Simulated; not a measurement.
# 80-atom supercell of bixbyite In2O3 with displaced atoms

How much do forces and the gap depend on the functional when the atoms are displaced? Levels: PBEsol, HSE06 and r²SCAN.

Method: density functional theory, PAW datasets, plane waves.

## (1) The starting cell

80 atoms (32 In, 48 O); a = 10.161 Å, b = 10.161 Å, c = 10.161 Å, α = 90.00°, β = 90.00°, γ = 90.00°. All atoms were shaken off their sites by about 0.08 Å along each axis.

The runs, in order: (2) PBEsol single point at the Γ point alone, on 1 × NVIDIA GB300 with 8 threads of Arm Neoverse-V2; (3) HSE06 single point at the Γ point alone, on 1 × NVIDIA GB300 with 8 threads of Arm Neoverse-V2; (4) r²SCAN single point at the Γ point alone, on 1 × NVIDIA GB300 with 8 threads of Arm Neoverse-V2.

## (2) PBEsol on the given atoms

Contents of in.yaml:

```yaml
crystal:
  lattice:
    - [10.161438, 0.000000, 0.000000]
    - [0.000000, 10.161438, 0.000000]
    - [0.000000, 0.000000, 10.161438]
  atoms:
    - { symbol: In, position: [0.256669, 0.249849, 0.251922] }
    - { symbol: In, position: [0.469167, 0.998104, 0.244140] }
    - { symbol: In, position: [0.021739, 0.997345, 0.738656] }
    - { symbol: In, position: [0.239649, 0.464678, 0.990403] }
    - { symbol: In, position: [0.742700, 0.035450, 0.991759] }
    - { symbol: In, position: [0.018544, 0.253458, 0.467052] }
    - { symbol: In, position: [0.009190, 0.751877, 0.038052] }
    - { symbol: In, position: [0.020178, 0.482363, 0.249477] }
    - { symbol: In, position: [0.267417, 0.034626, 0.502230] }
    - { symbol: In, position: [0.505198, 0.257812, 0.034013] }
    - { symbol: In, position: [0.538201, 0.502788, 0.240746] }
    - { symbol: In, position: [0.757442, 0.538738, 0.986084] }
    - { symbol: In, position: [0.246057, 0.975754, 0.002664] }
    - { symbol: In, position: [0.502167, 0.251956, 0.549435] }
    - { symbol: In, position: [0.523826, 0.997866, 0.750898] }
    - { symbol: In, position: [0.950594, 0.994519, 0.256740] }
    - { symbol: In, position: [0.746402, 0.257258, 0.248744] }
    - { symbol: In, position: [0.753150, 0.479161, 0.503010] }
    - { symbol: In, position: [0.245461, 0.522901, 0.496055] }
    - { symbol: In, position: [0.013148, 0.755572, 0.522735] }
    - { symbol: In, position: [0.008075, 0.236451, 0.969146] }
    - { symbol: In, position: [0.239441, 0.759540, 0.251320] }
    - { symbol: In, position: [0.494433, 0.749972, 0.462562] }
    - { symbol: In, position: [0.246848, 0.262921, 0.747429] }
    - { symbol: In, position: [0.471149, 0.483134, 0.749262] }
    - { symbol: In, position: [0.753532, 0.756315, 0.754119] }
    - { symbol: In, position: [0.251043, 0.752889, 0.760169] }
    - { symbol: In, position: [0.754043, 0.743421, 0.246825] }
    - { symbol: In, position: [0.754442, 0.240663, 0.746634] }
    - { symbol: In, position: [0.964852, 0.501892, 0.746269] }
    - { symbol: In, position: [0.747457, 0.967369, 0.514602] }
    - { symbol: In, position: [0.498824, 0.753493, 0.947216] }
    - { symbol: O, position: [0.387661, 0.167222, 0.378456] }
    - { symbol: O, position: [0.603076, 0.339701, 0.401062] }
    - { symbol: O, position: [0.103751, 0.146166, 0.606002] }
    - { symbol: O, position: [0.373130, 0.386943, 0.154278] }
    - { symbol: O, position: [0.385186, 0.607341, 0.347952] }
    - { symbol: O, position: [0.616523, 0.107188, 0.155438] }
    - { symbol: O, position: [0.157924, 0.391804, 0.396755] }
    - { symbol: O, position: [0.333549, 0.382654, 0.612444] }
    - { symbol: O, position: [0.143860, 0.622901, 0.107265] }
    - { symbol: O, position: [0.106169, 0.341976, 0.124989] }
    - { symbol: O, position: [0.123893, 0.111875, 0.343461] }
    - { symbol: O, position: [0.337303, 0.117218, 0.103077] }
    - { symbol: O, position: [0.608607, 0.656500, 0.123261] }
    - { symbol: O, position: [0.382473, 0.845701, 0.117571] }
    - { symbol: O, position: [0.855872, 0.874055, 0.103902] }
    - { symbol: O, position: [0.653009, 0.371339, 0.122478] }
    - { symbol: O, position: [0.880341, 0.101759, 0.857812] }
    - { symbol: O, position: [0.670390, 0.118159, 0.607649] }
    - { symbol: O, position: [0.827934, 0.111027, 0.377512] }
    - { symbol: O, position: [0.391265, 0.103891, 0.653578] }
    - { symbol: O, position: [0.886983, 0.350426, 0.616265] }
    - { symbol: O, position: [0.886967, 0.174222, 0.115856] }
    - { symbol: O, position: [0.883189, 0.393895, 0.346314] }
    - { symbol: O, position: [0.879410, 0.603619, 0.153530] }
    - { symbol: O, position: [0.131007, 0.832313, 0.867492] }
    - { symbol: O, position: [0.141831, 0.606987, 0.645458] }
    - { symbol: O, position: [0.130373, 0.380780, 0.841376] }
    - { symbol: O, position: [0.097936, 0.659590, 0.381480] }
    - { symbol: O, position: [0.619149, 0.895669, 0.359717] }
    - { symbol: O, position: [0.119651, 0.874948, 0.160900] }
    - { symbol: O, position: [0.331638, 0.868879, 0.368892] }
    - { symbol: O, position: [0.152100, 0.879045, 0.608843] }
    - { symbol: O, position: [0.344796, 0.616323, 0.887867] }
    - { symbol: O, position: [0.392756, 0.328344, 0.872865] }
    - { symbol: O, position: [0.592492, 0.158233, 0.881000] }
    - { symbol: O, position: [0.155783, 0.125412, 0.872607] }
    - { symbol: O, position: [0.880806, 0.671145, 0.863949] }
    - { symbol: O, position: [0.893185, 0.891194, 0.637516] }
    - { symbol: O, position: [0.658145, 0.881225, 0.884001] }
    - { symbol: O, position: [0.603699, 0.847594, 0.638139] }
    - { symbol: O, position: [0.378053, 0.646095, 0.626841] }
    - { symbol: O, position: [0.888310, 0.840111, 0.372342] }
    - { symbol: O, position: [0.617907, 0.620767, 0.844015] }
    - { symbol: O, position: [0.613960, 0.382959, 0.666064] }
    - { symbol: O, position: [0.373575, 0.873069, 0.840273] }
    - { symbol: O, position: [0.855395, 0.627337, 0.607278] }
    - { symbol: O, position: [0.664680, 0.622482, 0.386041] }
    - { symbol: O, position: [0.851450, 0.399520, 0.893275] }
kpoints:
  mp_grid: { grid: [1, 1, 1] }
hamiltonian:
  xc: pbesol
scf:
  occupations: { method: fermi_dirac, width: 0.01 }
output:
  forces: true
  eigenvalues: true
  stress: true
  populations: true
  eigenstates: { kpoints: [[0, 0, 0]], e_range: [-6.0, 6.0], localisation: true }
```

The log of this run was not kept. Its report gave:

```
                   item             value
            plane waves             20377
               k points                 1
                  bands               432
              electrons               704
         SCF iterations                10
       free energy (eV)      -203729.4226
E at zero smearing (eV)      -203729.4226
      Fermi energy (eV)             9.267
   largest force (eV/Å)  8.366 on atom 57
         pressure (GPa)              4.86
```

Wall time 3.8 s (1 × NVIDIA GB300 with 8 threads of Arm Neoverse-V2, shared host); peak host memory 2.1 GiB.

Top filled level 9.092 eV, lowest empty level 9.443 eV: 0.35 eV apart at the Γ point alone.

The states next to the gap (eigenstates.tsv), from the top filled level:

| level (eV) | spin | filling | atoms sharing it | main element | its share | largest atom |
| --- | --- | --- | --- | --- | --- | --- |
| -0.56 | both | 2.00 | 17.5 | O | 0.92 | O64 (0.16) |
| -0.53 | both | 2.00 | 20.6 | O | 0.92 | O73 (0.12) |
| -0.47 | both | 2.00 | 17.6 | O | 0.91 | O60 (0.12) |
| -0.44 | both | 2.00 | 14.9 | O | 0.92 | O41 (0.20) |
| -0.36 | both | 2.00 | 8.6 | O | 0.93 | O60 (0.30) |
| -0.16 | both | 2.00 | 5.5 | O | 0.91 | O73 (0.39) |
| 0.00 | both | 2.00 | 5.5 | O | 0.91 | O58 (0.30) |
| 0.35 | both | 0.00 | 77.8 | O | 0.55 | – |

Root-mean-square force by element: In 2.87, O 2.71 eV/Å; the largest is 8.37 eV/Å.

## (3) HSE06 on the same atoms

Edit in.yaml of step 2 so:

```diff
@@ -89,3 +89,3 @@
 hamiltonian:
-  xc: pbesol
+  xc: hse06
 scf:
@@ -95,3 +95,2 @@
   eigenvalues: true
-  stress: true
   populations: true
```

The log of this run was not kept. Its report gave:

| item | value |
| --- | --- |
| plane waves | 20377 |
| k points | 1 |
| bands | 432 |
| electrons | 704 |
| SCF iterations | 22 |
| outer exchange loops | 3 |
| free energy (eV) | -206476.8123 |
| E at zero smearing (eV) | -206476.8123 |
| Fermi energy (eV) | 9.153 |
| largest force (eV/Å) | 8.739 on atom 57 |

Run time: 39 s. Hardware: 1 × NVIDIA GB300 with 8 threads of Arm Neoverse-V2, shared host; peak host memory 4.3 GiB.

Top filled level 8.259 eV, lowest empty level 10.047 eV: 1.79 eV apart at the Γ point alone.

The states next to the gap (eigenstates.tsv), from the top filled level:

```
level (eV)  spin  filling  atoms sharing it  main element  its share  largest atom
     -0.54  both     2.00              19.5             O       0.91    O73 (0.12)
     -0.52  both     2.00              17.6             O       0.92    O58 (0.12)
     -0.44  both     2.00               8.4             O       0.93    O60 (0.29)
     -0.19  both     2.00               5.2             O       0.91    O73 (0.40)
      0.00  both     2.00               4.9             O       0.92    O73 (0.32)
      1.79  both     0.00              76.5             O       0.54             –
```

Root-mean-square force by element: In 2.95, O 2.84 eV/Å; the largest is 8.74 eV/Å.

Against PBEsol, the force components have a slope of 1.040 and differ by 0.094 eV/Å rms.

## (4) r²SCAN single point

Edit in.yaml of step 3 so:

```diff
@@ -89,3 +89,3 @@
 hamiltonian:
-  xc: hse06
+  xc: r2scan
 scf:
```

The log of this run was not kept. Its report gave:

| item | value |
| --- | --- |
| plane waves | 26745 |
| k points | 1 |
| bands | 432 |
| electrons | 704 |
| SCF iterations | 10 |
| free energy (eV) | -206879.8365 |
| E at zero smearing (eV) | -206879.8365 |
| Fermi energy (eV) | 9.375 |
| largest force (eV/Å) | 8.780 on atom 57 |

Run time: 7.4 s. Hardware: 1 × NVIDIA GB300 with 8 threads of Arm Neoverse-V2, shared host; peak host memory 3.1 GiB.

Spacing of the frontier levels at the Γ point alone: 0.86 eV (8.946 to 9.805 eV).

Frontier states and how far they spread:

| level (eV) | spin | filling | atoms sharing it | main element | its share | largest atom |
| --- | --- | --- | --- | --- | --- | --- |
| -0.58 | both | 2.00 | 19.9 | O | 0.92 | O73 (0.13) |
| -0.51 | both | 2.00 | 19.6 | O | 0.91 | – |
| -0.49 | both | 2.00 | 18.4 | O | 0.92 | O41 (0.13) |
| -0.40 | both | 2.00 | 7.9 | O | 0.93 | O60 (0.31) |
| -0.17 | both | 2.00 | 5.2 | O | 0.91 | O73 (0.40) |
| 0.00 | both | 2.00 | 5.0 | O | 0.92 | O58 (0.31) |
| 0.86 | both | 0.00 | 76.8 | O | 0.54 | – |

Forces on the displaced atoms, rms: In 3.01, O 2.86 eV/Å; the largest is 8.78 eV/Å.

Against PBEsol, the force components have a slope of 1.053 and differ by 0.090 eV/Å rms.

## (5) Summary of results

| level | time | top filled to lowest empty (eV) | pressure (GPa) | force change (eV/Å rms) |
| --- | --- | --- | --- | --- |
| PBEsol | 3.8 s (GPU) | 0.35 | 4.86 | 0 |
| HSE06 | 39 s (GPU) | 1.79 | - | 0.094 |
| r²SCAN | 7.4 s (GPU) | 0.86 | - | 0.090 |

**In words.** At the same k points, PBEsol gives a spacing 1.44 eV smaller and r²SCAN gives a spacing 0.93 eV smaller than the 1.79 eV of HSE06. Exact exchange costs time: HSE06 ran about 10 times as long as PBEsol on the same kind of device. HSE06 forces are 4 % stiffer than those of PBEsol by the slope, and differ by 0.09 eV/Å rms. With one k point the spacing samples only the states that fold onto it, so it can exceed the gap over the zone.
